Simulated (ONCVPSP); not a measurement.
# An ONCV potential for Ir, from input to tests

Aim: build the potential from the settings below, then test how well it stands in for the atom: other configurations, scattering, ghost states and the plane-wave cutoff that it needs.

Method: ONCVPSP 4.0.1, LDA (Perdew-Wang 92), scalar-relativistic.

### Step 1. Settings

Typed settings, in words:

| Property | Result |
| --- | --- |
| element | iridium (Ir, Z = 77) |
| type | optimised norm-conserving Vanderbilt (ONCV) |
| frozen core | [Kr] 4d10 |
| valence charge | 31 |
| reference configuration | 4f14 5s2 5p6 5d7 6s2 |
| partial waves | 5s+6s: rc 1.45 bohr, ncon 3, nbas 6, qcut 9.6 1/bohr, 2 projectors; 5p: rc 1.25 bohr, ncon 4, nbas 8, qcut 6.4 1/bohr, 1 projector; 5d: rc 1.40 bohr, ncon 3, nbas 7, qcut 8.1 1/bohr, 2 projectors, debl 1.6 Ha; 4f: rc 0.70 bohr, ncon 3, nbas 8, qcut 19.9 1/bohr, local |
| local potential | the f channel |
| core correction | not asked for |

The outer shells as boxes (Hund's rule for the drawing; the calculation is spin-unpolarised):

```
[Kr] core
4d [↑↓][↑↓][↑↓][↑↓][↑↓]
4f [↑↓][↑↓][↑↓][↑↓][↑↓][↑↓][↑↓]
5s [↑↓]
5p [↑↓][↑↓][↑↓]
5d [↑↓][↑↓][↑ ][↑ ][↑ ]
6s [↑↓]
```

An earlier all-electron run gives the scale for the radii.

All-electron outer shells of the reference configuration (LDA (PZ), scalar-relativistic, ld1.x):

| shell | level (eV) | outermost node (bohr) | outermost maximum (bohr) |
| --- | --- | --- | --- |
| 4d | -290.88 | 0.21 | 0.42 |
| 5s | -98.30 | 0.50 | 0.89 |
| 4f | -62.55 | – | 0.39 |
| 5p | -54.92 | 0.54 | 1.01 |
| 5d | -7.36 | 0.59 | 1.31 |
| 6s | -6.59 | 1.17 | 2.38 |
| 6p | -1.35 | 1.39 | 3.43 |

### Step 2. The generation run

Contents of Ir.dat:

```
# ATOM AND REFERENCE CONFIGURATION
# atsym  z   nc   nv     iexc    psfile
  Ir 77.00    9    5  -001012      upf
#
#   n    l    f
    1    0    2.00
    2    0    2.00
    2    1    6.00
    3    0    2.00
    3    1    6.00
    3    2   10.00
    4    0    2.00
    4    1    6.00
    4    2   10.00
    4    3   14.00
    5    0    2.00
    5    1    6.00
    5    2    7.00
    6    0    2.00
#
# PSEUDOPOTENTIAL AND OPTIMIZATION
# lmax
    3
#
#   l,   rc,      ep,       ncon, nbas, qcut
    0    1.45    0.00    3    6    9.60
    1    1.25    0.00    4    8    6.40
    2    1.40    0.00    3    7    8.10
    3    0.70    0.00    3    8   19.90
#
# LOCAL POTENTIAL
# lloc, lpopt,  rc(5),   dvloc0
    3    5    0.70    0.00
#
# VANDERBILT-KLEINMAN-BYLANDER PROJECTORs
# l, nproj, debl
    0    2    2.20
    1    1    3.90
    2    2    1.60
    3    0    1.40
#
# MODEL CORE CHARGE
# icmod, fcfact, rcfact
    0    0.00    0.00
#
# LOG DERIVATIVE ANALYSIS
# epsh1, epsh2, depsh
   -5.00    5.00    0.04
#
# OUTPUT GRID
# rlmax, drl
    6.00    0.01
#
# TEST CONFIGURATIONS
# ncnf
    4
# nvcnf
#   n    l    f
    5
    4    3   14.00
    5    0    2.00
    5    1    6.00
    5    2    7.00
    6    0    1.00
#
    5
    4    3   14.00
    5    0    2.00
    5    1    6.00
    5    2    7.00
    6    0    0.00
#
    5
    4    3   14.00
    5    0    2.00
    5    1    6.00
    5    2    6.00
    6    0    0.00
#
    5
    4    3   14.00
    5    0    2.00
    5    1    6.00
    5    2    7.00
    6    0    1.50
#
```

Run with:

```
$ oncvpsp.x < Ir.dat > Ir.out
```

Output in Ir.out (without the consistency checks and plot data):

```text
ONCVPSP  (Optimized Norm-Conservinng Vanderbilt PSeudopotential)
scalar-relativistic version 4.0.1

#   n    l    f        energy (Ha)
    1    0    2.00    -2.7957567E+03
    2    0    2.00    -4.8911782E+02
    2    1    6.00    -4.2505080E+02
    3    0    2.00    -1.1438594E+02
    3    1    6.00    -9.5657045E+01
    3    2   10.00    -7.5016426E+01
    4    0    2.00    -2.4377146E+01
    4    1    6.00    -1.8232964E+01
    4    2   10.00    -1.0689155E+01
    4    3   14.00    -2.2982629E+00
    5    0    2.00    -3.6123748E+00
    5    1    6.00    -2.0184380E+00
    5    2    7.00    -2.7031258E-01
    6    0    2.00    -2.4196379E-01

Reference configufation results
  iterations    25
  all-electron total energy (Ha)   -1.78174959D+04

Begin loop to  construct optimized pseudo wave functions
and semi-local pseudopoentials for all angular momenta

Calculating optimized projector #   1

 for l=   0

    Fraction of norm inside rc  0.920141
    Optimizing pswf for qcut=   9.61 a_B^-1,  ecut=  46.19 Ha
    Residual kinetic energy error=  6.53D-07 Ha

    Energy error per electron        Cutoff
         Ha          eV             Ha
         0.01000     0.27211       26.07
         0.00100     0.02721       32.46
         0.00010     0.00272       37.68
         0.00001     0.00027       41.67

Calculating optimized projector #   2

 for l=   0

    Fraction of norm inside rc  0.050153
    Optimizing pswf for qcut=   9.61 a_B^-1,  ecut=  46.19 Ha
    Residual kinetic energy error=  1.88D-07 Ha

    Energy error per electron        Cutoff
         Ha          eV             Ha
         0.01000     0.27211       21.04
         0.00100     0.02721       28.66
         0.00010     0.00272       34.72
         0.00001     0.00027       39.53

Calculating optimized projector #   1

 for l=   1

    Fraction of norm inside rc  0.665926
    Optimizing pswf for qcut=   6.40 a_B^-1,  ecut=  20.46 Ha
    Residual kinetic energy error=  8.92D-03 Ha

    Energy error per electron        Cutoff
         Ha          eV             Ha
         0.01000     0.27211       19.70
         0.00100     0.02721      108.27
         0.00010     0.00272      133.00
         0.00001     0.00027      178.01

   Wellstate for l =  2  n =  6
     eigenvalue =   1.3297
     asymptotic potential =   1.8297
     half-point radius =  2.9537

Calculating optimized projector #   1

 for l=   2

    Fraction of norm inside rc  0.387114
    Optimizing pswf for qcut=   8.11 a_B^-1,  ecut=  32.87 Ha
    Residual kinetic energy error=  6.28D-06 Ha

    Energy error per electron        Cutoff
         Ha          eV             Ha
         0.01000     0.27211       13.83
         0.00100     0.02721       17.81
         0.00010     0.00272       20.98
         0.00001     0.00027       29.59

Calculating optimized projector #   2

 for l=   2

    Fraction of norm inside rc  0.155572
    Optimizing pswf for qcut=   8.11 a_B^-1,  ecut=  32.87 Ha
    Residual kinetic energy error=  6.34D-06 Ha

    Energy error per electron        Cutoff
         Ha          eV             Ha
         0.01000     0.27211       14.15
         0.00100     0.02721       18.18
         0.00010     0.00272       21.68
         0.00001     0.00027       29.73

Calculating optimized projector #   1

 for l=   3

    Fraction of norm inside rc  0.790953
    Optimizing pswf for qcut=  19.88 a_B^-1,  ecut= 197.66 Ha
    Residual kinetic energy error=  1.78D-03 Ha

    Energy error per electron        Cutoff
         Ha          eV             Ha
         0.01000     0.27211      178.90
         0.00100     0.02721      250.43
         0.00010     0.00272      796.35

Construct Vanderbilt / Kleinmman-Bylander projectors

B matrix Hermiticity error, ll=   0
   1   2    5.6129E-04

  Orthonormal projector coefficients  4.4254E+01  1.9684E+00

B matrix Hermiticity error, ll=   2
   1   2    2.3296E-04

  Orthonormal projector coefficients  2.3853E+01  1.0134E+00

Pseudoatom total energy -478.531587

Diagnostic tests using Vanderbilt-Kleinman-Bylander pseudopotentials
  1 or more projectors used as specified by nproj input data

   l    rcore       rmatch      e in        delta e   norm test  slope test

   0   1.4511810   1.4952420  -3.6123748  -0.0000025   1.0002468   1.0002416
   0   1.4511810   1.4952420  -0.2419638   0.0000104   1.0000794   1.0000586

   1   1.2571006   1.2952689  -2.0184380  -0.0000314   0.9999942   1.0000271

   2   1.4000183   1.4425258  -0.2703126   0.0000354   1.0001519   1.0003775
   2   1.4000183   1.4425258   1.3296874   0.0000747   1.0003003   1.0003003

   3   0.7036649   0.7250297  -2.2982629  -0.0003369   0.9999488   0.9998425

 Testing for bound ghosts
   n   l    E NL Schr. Eq   E Basis Diag.   E Cutoff

       0                      -52.739151     60.98  WARNING - GHOST(-)
   1   0       -3.612377       -3.583792     60.98
   2   0       -0.241953       -0.150617     60.98

       1                      -23.540293    140.69  WARNING - GHOST(-)
   2   1       -2.018469       -2.014402    140.69

       2                       -1.615989    131.20  WARNING - GHOST(-)
   3   2       -0.270277       -0.255372    131.20

 Testing for highly-localized positive-energy ghosts
       l    <radius>/rc     E Basis Diag.   E Cutoff

       0        0.904670        8.653813     60.98  WARNING - GHOST(+)

Test configuration 0

   n   l     f        eae           eps        diff
   1   0  2.0000-2795.75671994
   2   0  2.0000 -489.11781967
   2   1  6.0000 -425.05079746
   3   0  2.0000 -114.38593670
   3   1  6.0000  -95.65704526
   3   2 10.0000  -75.01642624
   4   0  2.0000  -24.37714647
   4   1  6.0000  -18.23296441
   4   2 10.0000  -10.68915483
   4   3 14.0000   -2.29826286   -2.29859976   -3.37D-04
   5   0  2.0000   -3.61237485   -3.61237733   -2.48D-06
   5   1  6.0000   -2.01843801   -2.01846938   -3.14D-05
   5   2  7.0000   -0.27031258   -0.27027715    3.54D-05
   6   0  2.0000   -0.24196379   -0.24195334    1.04D-05

    Total energies and differences
      AE_ref= -1.78174959D+04  AE_tst= -1.78174959D+04  dif=  0.00D+00
      PS_ref= -4.78531587D+02  PS_tst= -4.78531587D+02  dif= -1.08D-12
      PSP excitation error=  1.08D-12

Test configuration 1

   n   l     f        eae           eps        diff
   1   0  2.0000-2796.06595495
   2   0  2.0000 -489.42475896
   2   1  6.0000 -425.35780450
   3   0  2.0000 -114.69331490
   3   1  6.0000  -95.96442441
   3   2 10.0000  -75.32360566
   4   0  2.0000  -24.68475077
   4   1  6.0000  -18.54055635
   4   2 10.0000  -10.99666975
   4   3 14.0000   -2.60579595   -2.60791834   -2.12D-03
   5   0  2.0000   -3.92038339   -3.92061476   -2.31D-04
   5   1  6.0000   -2.32715227   -2.32731475   -1.62D-04
   5   2  7.0000   -0.57273589   -0.57266783    6.81D-05
   6   0  1.0000   -0.51113844   -0.51115492   -1.65D-05

    Total energies and differences
      AE_ref= -1.78174959D+04  AE_tst= -1.78171219D+04  dif=  3.74D-01
      PS_ref= -4.78531587D+02  PS_tst= -4.78157444D+02  dif=  3.74D-01
      PSP excitation error= -1.30D-04

Test configuration 2

   n   l     f        eae           eps        diff
   1   0  2.0000-2796.41503036
   2   0  2.0000 -489.77069566
   2   1  6.0000 -425.70384221
   3   0  2.0000 -115.03952701
   3   1  6.0000  -96.31063823
   3   2 10.0000  -75.66959615
   4   0  2.0000  -25.03109912
   4   1  6.0000  -18.88687292
   4   2 10.0000  -11.34286169
   4   3 14.0000   -2.95188843   -2.95620305   -4.31D-03
   5   0  2.0000   -4.26612669   -4.26665502   -5.28D-04
   5   1  6.0000   -2.67292577   -2.67326653   -3.41D-04
   5   2  7.0000   -0.90804866   -0.90794683    1.02D-04

    Total energies and differences
      AE_ref= -1.78174959D+04  AE_tst= -1.78164662D+04  dif=  1.03D+00
      PS_ref= -4.78531587D+02  PS_tst= -4.77501479D+02  dif=  1.03D+00
      PSP excitation error= -3.86D-04

Test configuration 3

   n   l     f        eae           eps        diff
   1   0  2.0000-2796.93687982
   2   0  2.0000 -490.29433383
   2   1  6.0000 -426.22746969
   3   0  2.0000 -115.56050609
   3   1  6.0000  -96.83161825
   3   2 10.0000  -76.19108913
   4   0  2.0000  -25.55086473
   4   1  6.0000  -19.40656452
   4   2 10.0000  -11.86248938
   4   3 14.0000   -3.47051187   -3.47101014   -4.98D-04
   5   0  2.0000   -4.77608370   -4.77608239    1.31D-06
   5   1  6.0000   -3.17335522   -3.17339380   -3.86D-05
   5   2  6.0000   -1.36676075   -1.36664493    1.16D-04

    Total energies and differences
      AE_ref= -1.78174959D+04  AE_tst= -1.78153327D+04  dif=  2.16D+00
      PS_ref= -4.78531587D+02  PS_tst= -4.76367844D+02  dif=  2.16D+00
      PSP excitation error= -5.07D-04

Test configuration 4

   n   l     f        eae           eps        diff
   1   0  2.0000-2795.90577047
   2   0  2.0000 -489.26582555
   2   1  6.0000 -425.19883324
   3   0  2.0000 -114.53417862
   3   1  6.0000  -95.80528757
   3   2 10.0000  -75.16457209
   4   0  2.0000  -24.52551049
   4   1  6.0000  -18.38132447
   4   2 10.0000  -10.83748203
   4   3 14.0000   -2.44661235   -2.44779029   -1.18D-03
   5   0  2.0000   -3.76105305   -3.76116154   -1.08D-04
   5   1  6.0000   -2.16754110   -2.16763228   -9.12D-05
   5   2  7.0000   -0.41679051   -0.41673890    5.16D-05
   6   0  1.5000   -0.37294199   -0.37294159    4.08D-07

    Total energies and differences
      AE_ref= -1.78174959D+04  AE_tst= -1.78173426D+04  dif=  1.53D-01
      PS_ref= -4.78531587D+02  PS_tst= -4.78378197D+02  dif=  1.53D-01
      PSP excitation error= -5.09D-05
```

Wall time 2.8 s (1 thread of Intel Xeon 6975P-C, shared host).

Partial waves on a coarse radial grid (AE all-electron, PS pseudo):

```tsv
r (bohr)	5p AE	5p PS
0.072	-0.0338	0.0128
0.145	0.3939	0.0496
0.217	0.0049	0.1054
0.290	-0.4504	0.1793
0.362	-0.5866	0.2690
0.435	-0.4358	0.3762
0.507	-0.1381	0.4925
0.580	0.2005	0.6116
0.652	0.5038	0.7217
0.725	0.7495	0.8224
0.798	0.9253	0.9125
0.870	1.0342	0.9898
0.942	1.0892	1.0485
1.015	1.1013	1.0788
1.088	1.0805	1.0732
1.160	1.0372	1.0363
1.232	0.9791	0.9791
1.305	0.9111	0.9111
1.378	0.8386	0.8386
1.450	0.7662	0.7662
1.522	0.6951	0.6951
1.595	0.6260	0.6260
1.668	0.5609	0.5609
1.740	0.5013	0.5013
1.812	0.4465	0.4465
1.885	0.3959	0.3959
```

### Step 3. Transferability, from the output's test configurations

Excitation and ionisation energies from 4f14 5s2 5p6 5d7 6s2, with the error of the potential.

| valence configuration | charge | ΔE all-electron (eV) | error AE − PS (meV) |
| --- | --- | --- | --- |
| 4f14 5s2 5p6 5d7 6s1 | +1 | 10.177 | -3.5 |
| 4f14 5s2 5p6 5d7 6s0 | +2 | 28.020 | -11 |
| 4f14 5s2 5p6 5d6 6s0 | +3 | 58.865 | -14 |
| 4f14 5s2 5p6 5d7 6s1.5 | +0.5 | 4.173 | -1.4 |

### Step 4. Does it scatter like the atom?

Taken from the files of the generation run. The phase is arctan(r·R′/R) of the radial function R, unwrapped, with energies in Ha. A pole is an energy at which the radial function vanishes at the test radius. The pseudo phase is shifted by a multiple of π to meet the all-electron one at the reference energy. Levels narrower than the energy grid can be missing from the poles. The last column is the largest difference on the grid between −0.5 and +0.5 Ha.

| channel | radius (bohr) | reference (Ha) | poles AE | poles PS | window around the reference with phases within 0.05 rad (Ha) | largest difference near zero (rad) |
| --- | --- | --- | --- | --- | --- | --- |
| s | 1.47 | -0.24 | -2.77 | -2.77 | the whole range | 0.000 |
| p | 1.27 | -2.02 | 1.12 | 0.86 | below 2.4 | 0.011 |
| d | 1.42 | -0.27 | 2.96 | -1.64, 2.96 | above -1.6 | 0.000 |
| f | 0.71 | -2.30 | 1.38 | 2.15 | -4.2 to 2.4 | 0.022 |

Phases (rad) along the scan:

```tsv
E (Ha)	f AE	f PS	d AE	d PS
-4.96	-0.224	-0.116	1.231	4.371
-4.48	-0.458	-0.385	1.199	4.340
-4.00	-0.671	-0.632	1.158	4.298
-3.52	-0.853	-0.836	1.104	4.243
-3.04	-1.000	-0.995	1.027	4.166
-2.56	-1.118	-1.118	0.912	4.051
-2.08	-1.213	-1.213	0.727	3.863
-1.60	-1.291	-1.288	0.410	0.454
-1.12	-1.355	-1.348	-0.090	-0.088
-0.64	-1.409	-1.397	-0.619	-0.618
-0.16	-1.455	-1.439	-0.974	-0.974
0.32	-1.496	-1.474	-1.183	-1.183
0.80	-1.532	-1.504	-1.312	-1.312
1.28	-1.564	-1.530	-1.398	-1.398
1.76	-1.594	-1.554	-1.462	-1.462
2.24	-1.622	-1.575	-1.511	-1.511
2.72	-1.648	-1.594	-1.552	-1.552
3.20	-1.673	-1.611	-1.589	-1.588
3.68	-1.697	-1.627	-1.622	-1.622
4.16	-1.720	-1.642	-1.655	-1.655
4.64	-1.744	-1.657	-1.689	-1.689
```

### Step 5. Convergence and ghost test

From the same output: the cutoffs (Ha) at which the residual kinetic energy of the hardest occupied pseudo-wave falls to 1 and 0.1 mHa per electron are 250 Ha and 796 Ha.

The program's own ghost test: GHOST(-) flagged for s at -1435.1 eV, p at -640.6 eV, d at -44.0 eV; GHOST(+) flagged for s at 235.5 eV.

Cutoff (Ha) at which the first wave of each channel reaches a given error (Ha per electron):

```tsv
error	s	p	d	f
1.0e-02	26.1	19.7	13.8	178.9
3.2e-03	29.4	44.4	15.9	190.3
1.0e-03	32.5	108.3	17.8	250.4
3.2e-04	35.2	123.3	19.3	585.9
1.0e-04	37.7	133.0	21.0	796.4
```

### Step 6. Results

| quantity | value |
| --- | --- |
| cutoffs for 1 and 0.1 mHa per electron, occupied waves | 250 Ha and 796 Ha |
| bound ghosts | s at -1435.11 eV, p at -640.56 eV, d at -43.97 eV |
| GHOST(+) flags | s at 235 eV |
| largest test error (AE − PS) | -14 meV, for 4f14 5s2 5p6 5d6 6s0 |
| largest phase difference near zero energy, channels read | 0.022 rad |

What this shows: It has a bound ghost (s, p, d), a state that the atom doesn't have, and that rules the file out. The worst unpolarised test, 4f14 5s2 5p6 5d6 6s0, is off by 14 meV on 58.9 eV; by total energies transferability rates as good. Atomic tests can pass in spite of a ghost, since they solve only for the levels asked. The potential is very hard: the looser tolerance needs 250 Ha. The tighter tolerance needs 796 Ha, and converged work needs a cutoff nearer that. At the looser tolerance the 4f wave is the slowest; 5p needs 108 Ha. Near zero energy the phases of the channels with partial waves agree within 0.022 rad. In the p channel the atom's pole at 1.12 Ha sits lower, at 0.86 Ha, in the pseudo curve. The pseudo curves have a pole with no partner nearby in the atom's: d at -1.64 Ha. The program also flags highly localised states, GHOST(+) (s). These are tests on the free atom; a crystal test is still owed.
